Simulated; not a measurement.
# C7: levels of theory, part 2 of 2

The task, for C7: compare levels of theory; the runs are relaxing the atoms, batch in weak fields and harmonic vibrations.

Hartree-Fock, Gaussian basis cc-pVTZ, and further levels as typed in the inputs. Earlier steps stand in the parts before.

### 8 Relaxing the atoms: PBE, Gaussian basis cc-pVTZ

input.yaml

```yaml
relax:
  f_tol: 0.001
  max_steps: 200
crystal:
  periodic: [false, false, false]
  atoms:
    - { symbol: C, position_ang: [0.0, 0.0, -3.87] }
    - { symbol: C, position_ang: [0.0, 0.0, -2.57] }
    - { symbol: C, position_ang: [0.0, 0.0, -1.285] }
    - { symbol: C, position_ang: [0.0, 0.0, 0.0] }
    - { symbol: C, position_ang: [0.0, 0.0, 1.285] }
    - { symbol: C, position_ang: [0.0, 0.0, 2.57] }
    - { symbol: C, position_ang: [0.0, 0.0, 3.87] }
basis:
  gaussian: { orbitals: cc-pVTZ }
hamiltonian:
  xc: pbe
```

The run is started by

```console
dft run input.yaml --threads 4 --pin off --max-ram 6144MiB --backend cpu --events-out ev --progress --plain --runs-dir out
```

What it wrote (excerpt; [...] marks lines left out):

```text
Warning: RAYON_NUM_THREADS=4 ignored (pool sized by the plan → 4); use --threads N
[...]
Functional definition: PBE
[...]
1148 factors; their error is unknown
[...]
mean field -7241.62186275 eV, -266.1246949084 hartree, gradient 1.9e-6 eV, S^2 0.000000; 0 other end points of the search recorded, 0 dependent functions left out
[...]
reference -7241.62190473 eV, -266.1246964510 hartree; 21, 21 occupied and 189, 189 virtual orbitals, 1148 factors
relax step   1: F+E_penalty+E_count = -7241.62186275 eV  Δ(F+E_penalty+E_count) = +0.000e0 eV  max|allowed force component| = 9.605e-1 eV/Å  Δτ_max = 0.0000 Å  (33 SCF iters, accepted)
[...]
relax step   2: F+E_penalty+E_count = -7241.62915752 eV  Δ(F+E_penalty+E_count) = -7.295e-3 eV  max|allowed force component| = 2.032e-1 eV/Å  Δτ_max = 0.0058 Å  (33 SCF iters, accepted)
[...]
mean field -7241.62955257 eV, -266.1249775042 hartree, gradient 1.1e-5 eV, S^2 0.000000; 1 other end points of the search recorded, 0 dependent functions left out
[...]
reference -7241.62959452 eV, -266.1249790457 hartree; 21, 21 occupied and 189, 189 virtual orbitals, 1148 factors
Total energy: -7241.62959452 eV, -266.1249790457 hartree
Atom 0 at    -0.000000     0.000000    -3.866482 Å, force    -0.000000    -0.000000    -0.000509 eV/Å
Atom 1 at    -0.000000     0.000000    -2.570225 Å, force     0.000000     0.000000     0.000735 eV/Å
Atom 2 at     0.000000     0.000000    -1.277920 Å, force     0.000000     0.000000     0.000036 eV/Å
Atom 3 at     0.000000    -0.000000    -0.000000 Å, force     0.000000    -0.000000    -0.000000 eV/Å
Atom 4 at     0.000000    -0.000000     1.277920 Å, force    -0.000000    -0.000000    -0.000036 eV/Å
Atom 5 at    -0.000000    -0.000000     2.570225 Å, force     0.000000     0.000000    -0.000735 eV/Å
Atom 6 at    -0.000000     0.000000     3.866482 Å, force    -0.000000    -0.000000     0.000509 eV/Å
Dipole moment:     0.000000     0.000000     0.000000 e Å
```

It took 4.5 s on 4 threads of Arm Neoverse V2, shared host; peak memory 0.23 GiB.

Step by step:

```
step  energy from step 1 (eV)  largest force component (eV/Å)
   1                   0.0000                          0.9605
   2                  -0.0073                          0.2032
   3                  -0.0077                          0.0007
```

Step 1 is the start.

Before: Bond lengths: C1–C2 1.300 Å, C2–C3 1.285 Å, C3–C4 1.285 Å, C4–C5 1.285 Å, C5–C6 1.285 Å, C6–C7 1.300 Å. Angles: C1–C2–C3 180.0°, C2–C3–C4 180.0°, C3–C4–C5 180.0°, C4–C5–C6 180.0°, C5–C6–C7 180.0°.

After: Bond lengths: C1–C2 1.296 Å, C2–C3 1.292 Å, C3–C4 1.278 Å, C4–C5 1.278 Å, C5–C6 1.292 Å, C6–C7 1.296 Å. Angles: C1–C2–C3 180.0°, C2–C3–C4 180.0°, C3–C4–C5 180.0°, C4–C5–C6 180.0°, C5–C6–C7 180.0°.

### 9 Batch in weak fields

It takes final geometries of earlier steps.

input.yaml

```yaml
hamiltonian:
  xc: pbe
batch:
  members: [f0p.yaml, f0m.yaml, f1p.yaml, f1m.yaml, f2p.yaml, f2m.yaml]
output:
  forces: true
scf:
  lower_state_search: "off"
# f0m.yaml, one of 6 members:
crystal:
  periodic: [false, false, false]
  atoms:
    - { symbol: C, position_ang: [0.0, 0.0, -3.8664816] }
    - { symbol: C, position_ang: [0.0, 0.0, -2.57022502] }
    - { symbol: C, position_ang: [0.0, 0.0, -1.27792027] }
    - { symbol: C, position_ang: [0.0, 0.0, 0.0] }
    - { symbol: C, position_ang: [0.0, 0.0, 1.27792027] }
    - { symbol: C, position_ang: [0.0, 0.0, 2.57022502] }
    - { symbol: C, position_ang: [0.0, 0.0, 3.8664816] }
basis:
  gaussian:
    orbitals: cc-pVTZ
    point_charges:
      - { charge: 2.500062, position_ang: [60.0, 0.0, 0.0] }
      - { charge: -2.500062, position_ang: [-60.0, 0.0, 0.0] }
```

What it wrote (excerpt; [...] marks lines left out):

```text
Warning: RAYON_NUM_THREADS=4 ignored (pool sized by the plan → 4); use --threads N
[...]
[... 1 set-up line as earlier in the session ...]
[...]
Member 0: Total energy: -7241.62967473 eV, -266.1249819935 hartree
Member 0: Atom 0 at     0.000000     0.000000    -3.866482 Å, force    -0.005335     0.000000    -0.000512 eV/Å
Member 0: Atom 1 at     0.000000     0.000000    -2.570225 Å, force     0.002275    -0.000000     0.000732 eV/Å
Member 0: Atom 2 at     0.000000     0.000000    -1.277920 Å, force     0.004058     0.000000     0.000033 eV/Å
Member 0: Atom 3 at     0.000000     0.000000     0.000000 Å, force    -0.001945    -0.000000     0.000000 eV/Å
Member 0: Atom 4 at     0.000000     0.000000     1.277920 Å, force     0.004058     0.000000    -0.000033 eV/Å
Member 0: Atom 5 at     0.000000     0.000000     2.570225 Å, force     0.002275    -0.000000    -0.000732 eV/Å
[...]
Member 4: Total energy: -7241.63017978 eV, -266.1250005536 hartree
Member 4: Atom 0 at     0.000000     0.000000    -3.866482 Å, force    -0.000000     0.000000     0.037451 eV/Å
Member 4: Atom 1 at     0.000000     0.000000    -2.570225 Å, force     0.000000    -0.000000    -0.067920 eV/Å
Member 4: Atom 2 at     0.000000     0.000000    -1.277920 Å, force    -0.000000     0.000000     0.056577 eV/Å
Member 4: Atom 3 at     0.000000     0.000000     0.000000 Å, force    -0.000000     0.000000    -0.052096 eV/Å
Member 4: Atom 4 at     0.000000     0.000000     1.277920 Å, force     0.000000    -0.000000     0.056560 eV/Å
Member 4: Atom 5 at     0.000000     0.000000     2.570225 Å, force     0.000000    -0.000000    -0.069643 eV/Å
Member 4: Atom 6 at     0.000000     0.000000     3.866482 Å, force    -0.000000     0.000000     0.038968 eV/Å
Member 4: Dipole moment:     0.000000    -0.000000     0.058277 e Å
Member 4: Checks for a lower state left out: stability, starts, cluster_reference, orbital_swaps, neighbouring_geometries, increment
```

Run time: 5.4 s. Hardware: 4 threads of Arm Neoverse V2, shared host; peak memory 0.67 GiB.

### 10 Harmonic vibrations

It takes the final geometry of step 9.

input.yaml

```yaml
crystal:
  periodic: [false, false, false]
  atoms:
    - { symbol: C, position_ang: [0.0, 0.0, -3.8664816] }
    - { symbol: C, position_ang: [0.0, 0.0, -2.57022502] }
    - { symbol: C, position_ang: [0.0, 0.0, -1.27792027] }
    - { symbol: C, position_ang: [0.0, 0.0, 0.0] }
    - { symbol: C, position_ang: [0.0, 0.0, 1.27792027] }
    - { symbol: C, position_ang: [0.0, 0.0, 2.57022502] }
    - { symbol: C, position_ang: [0.0, 0.0, 3.8664816] }
basis:
  gaussian: { orbitals: cc-pVTZ }
hamiltonian:
  xc: pbe
phonons: {}
```

The run is started by

```console
dft run input.yaml --threads 4 --pin off --max-ram 6144MiB --backend cpu --events-out ev --progress --plain --runs-dir out
```

What it wrote (excerpt; [...] marks lines left out):

```text
Warning: RAYON_NUM_THREADS=4 ignored (pool sized by the plan → 4); use --threads N
[...]
[... 1 set-up line as earlier in the session ...]
[...]
1148 factors; their error is unknown
[...]
mean field -7241.62955257 eV, -266.1249775042 hartree, gradient 2.1e-5 eV, S^2 0.000000; 0 other end points of the search recorded, 0 dependent functions left out
[...]
reference -7241.62959452 eV, -266.1249790457 hartree; 21, 21 occupied and 189, 189 virtual orbitals, 1148 factors
[...]
1148 factors; their error is unknown
mean field -7241.62955107 eV, -266.1249774491 hartree, gradient 2.4e-6 eV, S^2 0.000000; 0 other end points of the search recorded, 0 dependent functions left out
[...]
reference -7241.62959302 eV, -266.1249789906 hartree; 21, 21 occupied and 189, 189 virtual orbitals, 1148 factors
[...]
1148 factors; their error is unknown
[...]
reference -7241.62918733 eV, -266.1249640819 hartree; 21, 21 occupied and 189, 189 virtual orbitals, 1148 factors
Total energy: -7241.62959452 eV, -266.1249790457 hartree
Atom 0 at     0.000000     0.000000    -3.866482 Å, force    -0.000000     0.000000    -0.000507 eV/Å
Atom 1 at     0.000000     0.000000    -2.570225 Å, force    -0.000000     0.000000     0.000733 eV/Å
Atom 2 at     0.000000     0.000000    -1.277920 Å, force     0.000000    -0.000000     0.000036 eV/Å
Atom 3 at     0.000000     0.000000     0.000000 Å, force     0.000000    -0.000000    -0.000000 eV/Å
Atom 4 at     0.000000     0.000000     1.277920 Å, force    -0.000000     0.000000    -0.000036 eV/Å
Atom 5 at     0.000000     0.000000     2.570225 Å, force     0.000000    -0.000000    -0.000733 eV/Å
Atom 6 at     0.000000     0.000000     3.866482 Å, force     0.000000    -0.000000     0.000507 eV/Å
Dipole moment:     0.000000     0.000000     0.000000 e Å
Vibrations: 71.89 71.89 158.49 158.49 248.71 248.71 492.32 492.32 537.09 537.09 570.18 1077.40 1548.69 1913.16 2142.85 2196.61 cm⁻¹, zero-point energy 0.772785 eV
```

Wall time 19 s (4 threads of Arm Neoverse V2, shared host); peak memory 0.23 GiB.

Harmonic frequencies from the force constants, with rigid motions projected out (i: imaginary):

| mode | cm⁻¹ | IR (km/mol) |
| --- | --- | --- |
| 1 | 72 | 11.2 |
| 2 | 72 | 11.2 |
| 3 | 159 | 0.0 |
| 4 | 159 | 0.0 |
| 5 | 249 | 7.3 |
| 6 | 249 | 7.3 |
| 7 | 493 | 0.0 |
| 8 | 493 | 0.0 |
| 9 | 537 | 2.6 |
| 10 | 537 | 2.6 |
| 11 | 570 | 0.0 |
| 12 | 1078 | 29.0 |
| 13 | 1549 | 0.0 |
| 14 | 1914 | 1134.1 |
| 15 | 2144 | 0.0 |
| 16 | 2198 | 3202.6 |

### 11 Relaxing the atoms: B3LYP, Gaussian basis 6-31g*

input.yaml

```yaml
relax:
  f_tol: 0.001
  max_steps: 200
crystal:
  periodic: [false, false, false]
  atoms:
    - { symbol: C, position_ang: [0.0, 0.0, -3.87] }
    - { symbol: C, position_ang: [0.0, 0.0, -2.57] }
    - { symbol: C, position_ang: [0.0, 0.0, -1.285] }
    - { symbol: C, position_ang: [0.0, 0.0, 0.0] }
    - { symbol: C, position_ang: [0.0, 0.0, 1.285] }
    - { symbol: C, position_ang: [0.0, 0.0, 2.57] }
    - { symbol: C, position_ang: [0.0, 0.0, 3.87] }
basis:
  gaussian: { orbitals: "6-31g*" }
hamiltonian:
  xc: { name: B3LYP }
```

The run is started by

```console
dft run input.yaml --threads 4 --pin off --max-ram 6144MiB --backend cpu --events-out ev --progress --plain --runs-dir out
```

What it wrote (excerpt; [...] marks lines left out):

```text
Warning: RAYON_NUM_THREADS=4 ignored (pool sized by the plan → 4); use --threads N
[...]
Functional definition: B3LYP
[...]
1131 factors; integrals over basis functions are off by at most 2.5e-4 eV
[...]
a density is far from that of the atoms, so the factors are made again for it
1193 factors; integrals over basis functions are off by at most 2.4e-4 eV
mean field -7248.05319821 eV, -266.3610421274 hartree, gradient 7.5e-5 eV, S^2 0.000000; 0 other end points of the search recorded, 0 dependent functions left out
[...]
reference -7248.05346277 eV, -266.3610518497 hartree; 21, 21 occupied and 84, 84 virtual orbitals, 1193 factors
relax step   1: F+E_penalty+E_count = -7248.05319821 eV  Δ(F+E_penalty+E_count) = +0.000e0 eV  max|allowed force component| = 9.853e-1 eV/Å  Δτ_max = 0.0000 Å  (48 SCF iters, accepted)
[...]
mean field -7248.06497043 eV, -266.3614747484 hartree, gradient 6.3e-5 eV, S^2 0.000000; 0 other end points of the search recorded, 0 dependent functions left out
[...]
reference -7248.06523485 eV, -266.3614844656 hartree; 21, 21 occupied and 84, 84 virtual orbitals, 1197 factors
Total energy: -7248.06523485 eV, -266.3614844656 hartree
Atom 0 at     0.000000     0.000000    -3.859196 Å, force     0.000000     0.000000     0.000693 eV/Å
Atom 1 at     0.000000    -0.000000    -2.567537 Å, force     0.000000    -0.000000    -0.000686 eV/Å
Atom 2 at    -0.000000    -0.000000    -1.276744 Å, force    -0.000000     0.000000    -0.000768 eV/Å
Atom 3 at    -0.000000    -0.000000     0.000000 Å, force    -0.000000    -0.000000     0.000000 eV/Å
Atom 4 at    -0.000000    -0.000000     1.276744 Å, force    -0.000000    -0.000000     0.000768 eV/Å
Atom 5 at     0.000000     0.000000     2.567537 Å, force    -0.000000     0.000000     0.000686 eV/Å
Atom 6 at     0.000000     0.000000     3.859196 Å, force     0.000000     0.000000    -0.000693 eV/Å
Dipole moment:    -0.000000    -0.000000    -0.000000 e Å
```

Wall time 6.4 s (4 threads of Arm Neoverse V2, shared host); peak memory 0.21 GiB.

Relaxation path:

| step | energy from step 1 (eV) | largest force component (eV/Å) |
| --- | --- | --- |
| 1 | 0.0000 | 0.9853 |
| 2 | -0.0114 | 0.2021 |
| 3 | -0.0118 | 0.0050 |
| 4 | -0.0118 | 0.0008 |

Step 1 is the start.

Before: Bond lengths: C1–C2 1.300 Å, C2–C3 1.285 Å, C3–C4 1.285 Å, C4–C5 1.285 Å, C5–C6 1.285 Å, C6–C7 1.300 Å. Angles: C1–C2–C3 180.0°, C2–C3–C4 180.0°, C3–C4–C5 180.0°, C4–C5–C6 180.0°, C5–C6–C7 180.0°.

After: Bond lengths: C1–C2 1.292 Å, C2–C3 1.291 Å, C3–C4 1.277 Å, C4–C5 1.277 Å, C5–C6 1.291 Å, C6–C7 1.292 Å. Angles: C1–C2–C3 180.0°, C2–C3–C4 180.0°, C3–C4–C5 180.0°, C4–C5–C6 180.0°, C5–C6–C7 180.0°.

### 12 Batch in weak fields

It takes final geometries of earlier steps.

input.yaml

```yaml
hamiltonian:
  xc: { name: B3LYP }
batch:
  members: [f0p.yaml, f0m.yaml, f1p.yaml, f1m.yaml, f2p.yaml, f2m.yaml]
output:
  forces: true
scf:
  lower_state_search: "off"
# f0m.yaml, one of 6 members:
crystal:
  periodic: [false, false, false]
  atoms:
    - { symbol: C, position_ang: [0.0, 0.0, -3.85919607] }
    - { symbol: C, position_ang: [0.0, 0.0, -2.56753743] }
    - { symbol: C, position_ang: [0.0, 0.0, -1.27674381] }
    - { symbol: C, position_ang: [0.0, 0.0, 0.0] }
    - { symbol: C, position_ang: [0.0, 0.0, 1.27674381] }
    - { symbol: C, position_ang: [0.0, 0.0, 2.56753743] }
    - { symbol: C, position_ang: [0.0, 0.0, 3.85919607] }
basis:
  gaussian:
    orbitals: "6-31g*"
    point_charges:
      - { charge: 2.500062, position_ang: [60.0, 0.0, 0.0] }
      - { charge: -2.500062, position_ang: [-60.0, 0.0, 0.0] }
```

What it wrote (excerpt; [...] marks lines left out):

```text
Warning: RAYON_NUM_THREADS=4 ignored (pool sized by the plan → 4); use --threads N
[...]
[... 1 set-up line as earlier in the session ...]
[...]
Member 3: Total energy: -7248.06528886 eV, -266.3614864507 hartree
Member 3: Atom 0 at     0.000000     0.000000    -3.859196 Å, force    -0.000000     0.004843     0.000693 eV/Å
Member 3: Atom 1 at     0.000000     0.000000    -2.567537 Å, force     0.000000    -0.001182    -0.000688 eV/Å
Member 3: Atom 2 at     0.000000     0.000000    -1.276744 Å, force    -0.000000    -0.005084    -0.000768 eV/Å
Member 3: Atom 3 at     0.000000     0.000000     0.000000 Å, force     0.000000     0.002800     0.000000 eV/Å
Member 3: Atom 4 at     0.000000     0.000000     1.276744 Å, force     0.000000    -0.005084     0.000768 eV/Å
Member 3: Atom 5 at     0.000000     0.000000     2.567537 Å, force    -0.000000    -0.001182     0.000688 eV/Å
[...]
Member 5: Total energy: -7248.06578256 eV, -266.3615045935 hartree
Member 5: Atom 0 at     0.000000     0.000000    -3.859196 Å, force    -0.000000     0.000000    -0.038735 eV/Å
Member 5: Atom 1 at     0.000000     0.000000    -2.567537 Å, force     0.000000    -0.000000     0.074974 eV/Å
Member 5: Atom 2 at     0.000000     0.000000    -1.276744 Å, force    -0.000000     0.000000    -0.069264 eV/Å
Member 5: Atom 3 at     0.000000     0.000000     0.000000 Å, force     0.000000    -0.000000     0.064339 eV/Å
Member 5: Atom 4 at     0.000000     0.000000     1.276744 Å, force     0.000000    -0.000000    -0.067676 eV/Å
Member 5: Atom 5 at     0.000000     0.000000     2.567537 Å, force    -0.000000     0.000000     0.076101 eV/Å
Member 5: Atom 6 at     0.000000     0.000000     3.859196 Å, force     0.000000    -0.000000    -0.039642 eV/Å
Member 5: Dipole moment:     0.000000    -0.000000    -0.054520 e Å
Member 5: Checks for a lower state left out: stability, starts, cluster_reference, orbital_swaps, neighbouring_geometries, increment
```

Wall time 7.4 s (4 threads of Arm Neoverse V2, shared host); peak memory 0.44 GiB.

### 13 Summary of results

This closing draws on all 2 parts.

| step | level | energy above the lowest (eV) | charge | 2S+1 typed | ⟨S²⟩ | dipole (D) | time |
| --- | --- | --- | --- | --- | --- | --- | --- |
| 2 | Hartree-Fock, Gaussian basis cc-pVTZ | 0.000 | 0 | 1 | 0.00 | 0.00 | 15 s |
| 4 | Hartree-Fock, Gaussian basis cc-pVTZ | 0.000 | 0 | 1 | 0.00 | 0.00 | 32 s |
| 5 | LDA, Gaussian basis cc-pVTZ | 0.000 | 0 | 1 | 0.00 | 0.00 | 4.3 s |
| 7 | LDA, Gaussian basis cc-pVTZ | 0.000 | 0 | 1 | 0.00 | 0.00 | 14 s |
| 8 | PBE, Gaussian basis cc-pVTZ | 0.000 | 0 | 1 | 0.00 | 0.00 | 4.5 s |
| 10 | PBE, Gaussian basis cc-pVTZ | 0.000 | 0 | 1 | 0.00 | 0.00 | 19 s |
| 11 | B3LYP, Gaussian basis 6-31g* | n/a | 0 | 1 | 0.00 | 0.00 | 6.4 s |

Energies compare only among runs of one formula, size, charge, level and basis; each such set counts from its lowest member.

```
                      quantity            value
  mean polarisability (step 3)         18.26 Å³
 harmonic frequencies (step 4)  65 to 2357 cm⁻¹
    zero-point energy (step 4)         0.841 eV
  mean polarisability (step 6)         17.67 Å³
 harmonic frequencies (step 7)  72 to 2242 cm⁻¹
    zero-point energy (step 7)         0.787 eV
  mean polarisability (step 9)         17.85 Å³
harmonic frequencies (step 10)  72 to 2198 cm⁻¹
   zero-point energy (step 10)         0.773 eV
 mean polarisability (step 12)         15.66 Å³
```

In words: In step 4 all modes are real: a minimum. In step 7 all modes are real: a minimum. In step 10 all modes are real: a minimum.
